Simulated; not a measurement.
# Cu16CO slab: levels of theory

Aim: for Cu16CO slab, compare levels of theory; the runs are relaxing the atoms, phonons and single point.

Computed with an electronic-structure code (DFT PBE, scalar-relativistic, plane waves, PAW, and further levels as typed in the inputs, unless a step's input says otherwise).

### 1 Starting point

The structure is trigonal, space group P3m1 (No. 156). The conventional cell has a = 5.112 Å, b = 5.112 Å, c = 24.261 Å, α = 90.00°, β = 90.00°, γ = 120.00°. Cu (site symmetry 3m) is surrounded by 9 Cu at 2.56 Å. Around Cu (site symmetry m) lie 9 Cu at 2.56 Å. Cu (site symmetry m) is surrounded by 12 Cu at 2.56 Å. Around Cu (site symmetry 3m) lie 12 Cu at 2.56 Å. Only part of the 10 independent sites is listed.

Structure file:

```
Cu C O
1.0
     5.11238    0.00000    0.00000
     2.55619    4.42745    0.00000
     0.00000    0.00000   24.26136
Cu C O
16 1 1
Direct
  0.00000 0.00000 0.37096
  0.50000 0.00000 0.37096
  0.00000 0.50000 0.37096
  0.50000 0.50000 0.37096
  0.16667 0.16667 0.45699
  0.66667 0.16667 0.45699
  0.16667 0.66667 0.45699
  0.66667 0.66667 0.45699
  0.83333 0.33333 0.54301
  0.33333 0.33333 0.54301
  0.83333 0.83333 0.54301
  0.33333 0.83333 0.54301
  0.00000 0.00000 0.62904
  0.50000 0.00000 0.62904
  0.00000 0.50000 0.62904
  0.50000 0.50000 0.62904
  0.33333 0.33333 0.68468
  0.33333 0.33333 0.73291
```

### 2 Relaxing the atoms: Cu16CO slab, no spin

File input.yaml:

```yaml
crystal:
  lattice:
    - [5.112382028, 0.0, 0.0]
    - [2.556191014, 4.4274527101, 0.0]
    - [0.0, 0.0, 24.2613636694]
  atoms:
    - { symbol: Cu, position: [0.0, 0.0, 0.3709601868] }
    - { symbol: Cu, position: [0.5, 0.0, 0.3709601868] }
    - { symbol: Cu, position: [0.0, 0.5, 0.3709601868] }
    - { symbol: Cu, position: [0.5, 0.5, 0.3709601868] }
    - { symbol: Cu, position: [0.1666666667, 0.1666666667, 0.4569867289] }
    - { symbol: Cu, position: [0.6666666667, 0.1666666667, 0.4569867289] }
    - { symbol: Cu, position: [0.1666666667, 0.6666666667, 0.4569867289] }
    - { symbol: Cu, position: [0.6666666667, 0.6666666667, 0.4569867289] }
    - { symbol: Cu, position: [-0.1666666667, 0.3333333333, 0.5430132711] }
    - { symbol: Cu, position: [0.3333333333, 0.3333333333, 0.5430132711] }
    - { symbol: Cu, position: [-0.1666666667, 0.8333333333, 0.5430132711] }
    - { symbol: Cu, position: [0.3333333333, 0.8333333333, 0.5430132711] }
    - { symbol: Cu, position: [0.0, 0.0, 0.6290398132] }
    - { symbol: Cu, position: [0.5, 0.0, 0.6290398132] }
    - { symbol: Cu, position: [0.0, 0.5, 0.6290398132] }
    - { symbol: Cu, position: [0.5, 0.5, 0.6290398132] }
    - { symbol: C, position: [0.3333333333, 0.3333333333, 0.6846838412] }
    - { symbol: O, position: [0.3333333333, 0.3333333333, 0.7329086655] }
scf:
  occupations: { method: gaussian, width: 0.1 }
output:
  forces: true
  write_density: true
  write_potential: true
  elf: true
  volumetric_format: npy
hamiltonian:
  xc: pbe
kpoints:
  mp_grid: { grid: [6, 6, 1] }
efield:
  axis: 3
  dipole_correction: true
relax:
  f_tol: 0.01
  max_steps: 80
  constraints: [{ sites: [0, 1, 2, 3, 4, 5, 6, 7] }]
```

Launch:

```bash
$ dft run input.yaml --threads 8 --pin off --max-ram 12288MiB --backend cpu --events-out ev --progress --plain --runs-dir out
```

The log of the run, cut to the lines that bear on the results:

```text
Warning: RAYON_NUM_THREADS=8 ignored (pool sized by the plan → 8); use --threads N
[...]
Pseudopotentials: kind: paw
Pseudopotential: Cu, paw, valence charge 19, recommended cutoff 420 eV (normal), Cu.paw
Pseudopotential: C, paw, valence charge 4, recommended cutoff 420 eV (normal), C.paw
Pseudopotential: O, paw, valence charge 6, recommended cutoff 420 eV (normal), O.paw
Functional definition: PBE
[...]
Crystal: 18 atoms, lattice volume = 549.152 Å³
Basis set: ecut = 420 eV, 10803 PW (Γ), exchange–correlation on 72×72×360 points (8 copies of the dense FFT grid, shifted against one another)
Bands: 189, of which v1, the nominal top of the filled ones, is band 157 counted from 1 (156 counted from 0)
Symmetry: 6 space group operations
Space group: P3m1 (ITA 156), of the structure as read, at distance tolerance 8.2e-5 Å
k-points: 7 of 36 (time reversal used)
[...]
SCF iter   1: F=—  HF=-106816.360188 eV  |F-HF|=—  |Δ(HF+E_count)|=         —  Δρ=3.35e-3  dr2=2.05e-1  ethr=1.77e-3  p=-0.129 e·Å  D=-4.26e-2 V/Å  ΔV_dip=1.03 eV  dr2_dipole=1.10e-1  V_vac-E_F(+/−)=5.65/4.62 eV  ⟨swp⟩=6.6  Hψ=5478  notcnv=0  defer=102
[...]
relax step   1: F+E_penalty+E_count = -106816.36089790 eV  Δ(F+E_penalty+E_count) = +0.000e0 eV  max|allowed force component| = 6.430e-1 eV/Å  Δτ_max = 0.0000 Å  (9 SCF iters, dr2 threshold 2.50e-6 eV, accepted)
[...]
relax step   5: F+E_penalty+E_count = -106816.41674474 eV  Δ(F+E_penalty+E_count) = -6.548e-5 eV  max|allowed force component| = 1.845e-3 eV/Å  Δτ_max = 0.0018 Å  (6 SCF iters, dr2 threshold 2.62e-7 eV, accepted)
[...]
WARN: The output density's exchange-correlation potential varies sharply where the density is thin. Do not read a vacuum level from v_tot or v_xc, or from such a field of the output density. On a cell that repeats whose density bears no net charge and no dipole along the vacuum's axis use [...]
--- Band table (eV; the first three rows and the last of 7) ---
[...]
--- Relaxed structure (6 steps of the walk, 6 accepted, 0 SCFs on fresh bases) ---
  F+E_penalty+E_count = -106816.41674477 eV   max|allowed force component| = 1.889e-3 eV/Å
  atoms:
    - { symbol: Cu, position: [-5.139921409822958e-18, -5.139921409822959e-18, 0.37096018680000004] }
    - { symbol: Cu, position: [0.5, -5.139921409822959e-18, 0.37096018680000004] }
    - { symbol: Cu, position: [0.0, 0.5, 0.37096018680000004] }
    - { symbol: Cu, position: [0.5000000000000001, 0.5, 0.37096018680000004] }
    - { symbol: Cu, position: [0.16666666666666663, 0.1666666666666667, 0.4569867289000001] }
    - { symbol: Cu, position: [0.6666666666666667, 0.1666666666666667, 0.4569867289000001] }
    - { symbol: Cu, position: [0.16666666666666663, 0.6666666666666667, 0.4569867289000001] }
    - { symbol: Cu, position: [0.6666666666666666, 0.6666666666666667, 0.4569867289000001] }
    - { symbol: Cu, position: [-0.16756285971407892, 0.3351257194281577, 0.5432849587028452] }
    - { symbol: Cu, position: [0.3333333333333333, 0.33333333333333337, 0.5410469321679877] }
    - { symbol: Cu, position: [-0.1675628597140788, 0.8324371402859211, 0.5432849587028452] }
    - { symbol: Cu, position: [0.3351257194281579, 0.8324371402859211, 0.5432849587028452] }
    - { symbol: Cu, position: [-6.568979784809597e-18, -5.13992140982296e-18, 0.6263274500758133] }
    - { symbol: Cu, position: [0.5004429740479369, -0.0008859480958738996, 0.6302649249081369] }
    - { symbol: Cu, position: [-0.0008859480958738897, 0.500442974047937, 0.6302649249081369] }
    - { symbol: Cu, position: [0.5004429740479369, 0.500442974047937, 0.6302649249081369] }
    - { symbol: C, position: [0.3333333333333333, 0.33333333333333337, 0.6887382432922962] }
    - { symbol: O, position: [0.3333333333333333, 0.33333333333333337, 0.7370625164853238] }
```

Wall time 1.9 min (8 threads of Arm Neoverse N1, shared host); peak memory 3.9 GiB.

Step by step:

| step | E - E(step 1) (eV/cell) | largest force component (eV/Å) |
| --- | --- | --- |
| 1 | 0.0000 | 0.6430 |
| 2 | -0.0318 | 0.4425 |
| 3 | -0.0552 | 0.2224 |
| 4 | -0.0558 | 0.0600 |
| 5 | -0.0558 | 0.0018 |
| 6 | -0.0558 | 0.0019 |

Step 1 is the start.

The cell repeats along c, and a dipole correction in the vacuum removes the field between the copies.

Atoms 1, 2, 3, 4, 5, 6, 7, 8 (counted from 1; the input counts from 0) are held at their places.

Density in a lattice plane of the grid's cell (edges 5.11 and 24.26 Å, at 0.333 of the third edge), which holds Cu and C and O.

Ten even steps from '0' (0.00 e/Å³) to '9' (45.93 e/Å³):
```
000000
000000
000000
000000
001000
000000
000000
000000
008009
000000
000000
000000
000000
000000
000000
000000
000000
000000
000000
000000
```
Columns run along the first of these edges and rows up along the second, over one cell in 6 and 20 even steps from the bottom left corner. Atoms in the plane (fractional): Cu at (0.83, 0.54), Cu at (0.33, 0.54), C at (0.33, 0.69), O at (0.33, 0.74).

ELF in the same plane.

Ten even steps from '0' (0.00) to '9' (0.83):
```
000000
000000
000000
013100
099900
054600
226223
222223
229229
222222
223223
222222
223223
111111
000000
000000
000000
000000
000000
000000
```
Columns run along the first of these edges and rows up along the second, over one cell in 6 and 20 even steps from the bottom left corner. Atoms in the plane (fractional): Cu at (0.83, 0.54), Cu at (0.33, 0.54), C at (0.33, 0.69), O at (0.33, 0.74).

Both are smooth fields of the valence electrons: close to the nuclei they are not physical.

Outside the cores ELF peaks at 0.90 beside O, off the lines to its neighbours, 0.6 Å from O; 0.86 beside C, off the lines to its neighbours, 0.6 Å from C; 0.85 on the O–C line, 0.6 Å from O.

### 3 Phonons

It takes the final geometry of step 2.

File input.yaml:

```yaml
crystal:
  lattice:
    - [5.112382028, 0.0, 0.0]
    - [2.556191014, 4.4274527101, 0.0]
    - [0.0, 0.0, 24.2613636694]
  atoms:
    - { symbol: Cu, position: [0.0, 0.0, 0.3709601868] }
    - { symbol: Cu, position: [0.5, 0.0, 0.3709601868] }
    - { symbol: Cu, position: [0.0, 0.5, 0.3709601868] }
    - { symbol: Cu, position: [0.5, 0.5, 0.3709601868] }
    - { symbol: Cu, position: [0.1666666667, 0.1666666667, 0.4569867289] }
    - { symbol: Cu, position: [0.6666666667, 0.1666666667, 0.4569867289] }
    - { symbol: Cu, position: [0.1666666667, 0.6666666667, 0.4569867289] }
    - { symbol: Cu, position: [0.6666666667, 0.6666666667, 0.4569867289] }
    - { symbol: Cu, position: [-0.1675628597, 0.3351257194, 0.5432849587] }
    - { symbol: Cu, position: [0.3333333333, 0.3333333333, 0.5410469322] }
    - { symbol: Cu, position: [-0.1675628597, 0.8324371403, 0.5432849587] }
    - { symbol: Cu, position: [0.3351257194, 0.8324371403, 0.5432849587] }
    - { symbol: Cu, position: [0.0, 0.0, 0.6263274501] }
    - { symbol: Cu, position: [0.500442974, -0.0008859481, 0.6302649249] }
    - { symbol: Cu, position: [-0.0008859481, 0.500442974, 0.6302649249] }
    - { symbol: Cu, position: [0.500442974, 0.500442974, 0.6302649249] }
    - { symbol: C, position: [0.3333333333, 0.3333333333, 0.6887382433] }
    - { symbol: O, position: [0.3333333333, 0.3333333333, 0.7370625165] }
scf:
  occupations: { method: gaussian, width: 0.1 }
output: {}
hamiltonian:
  xc: pbe
kpoints:
  mp_grid: { grid: [6, 6, 1] }
efield:
  axis: 3
  dipole_correction: true
phonons:
  method: fd
  supercell: [1, 1, 1]
  amplitude: 0.015
  rigid_motions: translations
  displaced_sites: [16, 17]
```

Launch:

```bash
$ dft run input.yaml --threads 8 --pin off --max-ram 12288MiB --backend cpu --events-out ev --progress --plain --runs-dir out
```

The log of the run, cut to the lines that bear on the results:

```text
Warning: RAYON_NUM_THREADS=8 ignored (pool sized by the plan → 8); use --threads N
[...]
Pseudopotentials: kind: paw
Pseudopotential: Cu, paw, valence charge 19, recommended cutoff 420 eV (normal), Cu.paw
Pseudopotential: C, paw, valence charge 4, recommended cutoff 420 eV (normal), C.paw
Pseudopotential: O, paw, valence charge 6, recommended cutoff 420 eV (normal), O.paw
Functional definition: PBE
[...]
Crystal: 18 atoms, lattice volume = 549.152 Å³
Basis set: ecut = 420 eV, 10803 PW (Γ), exchange–correlation on 72×72×360 points (8 copies of the dense FFT grid, shifted against one another)
Bands: 189, of which v1, the nominal top of the filled ones, is band 157 counted from 1 (156 counted from 0)
Symmetry: 6 space group operations
k-points: 7 of 36 (time reversal used)
[...]
  symmetry images taken by strict's conditions (phonons.symmetry_images: auto; settled by no image being taken that strict refuses)
  force constants formed among 2 of 18 sites (C 16, O 17); the other 16 at rest. The modes move the named sites alone.
  the frequencies, the zero-point energy and the sums are of the block with the acoustic sum rule laid on its rows. Row sums over every site: 1.1e-4 eV/Å² at the most
  transpose residual: 3.0e-4 eV/Å²
  largest component of a force at the reference: 1.7e-3 eV/Å on a named site, 9.2e-2 eV/Å on a site at rest
  frequencies among the named sites at Γ of the cell (cm⁻¹): 115.55 115.55 207.14 207.14 273.65 1842.51
  unstable modes among the named sites: 0
  frequencies as built, with no sum rule (cm⁻¹): 115.55 115.55 207.14 207.14 273.65 1842.51
  zero-point energy: 0.171193 eV/cell   skipped modes (ω ≤ 0): 0
  not written: the harmonic force-constant file, the file of eigenvectors (these modes' are written with the force constants), the density of states and the dispersion, which are of every site
```

Run time: 3 min. Hardware: 8 threads of Arm Neoverse N1, shared host; peak memory 4 GiB.

(Part 1 of 2 ends here.)
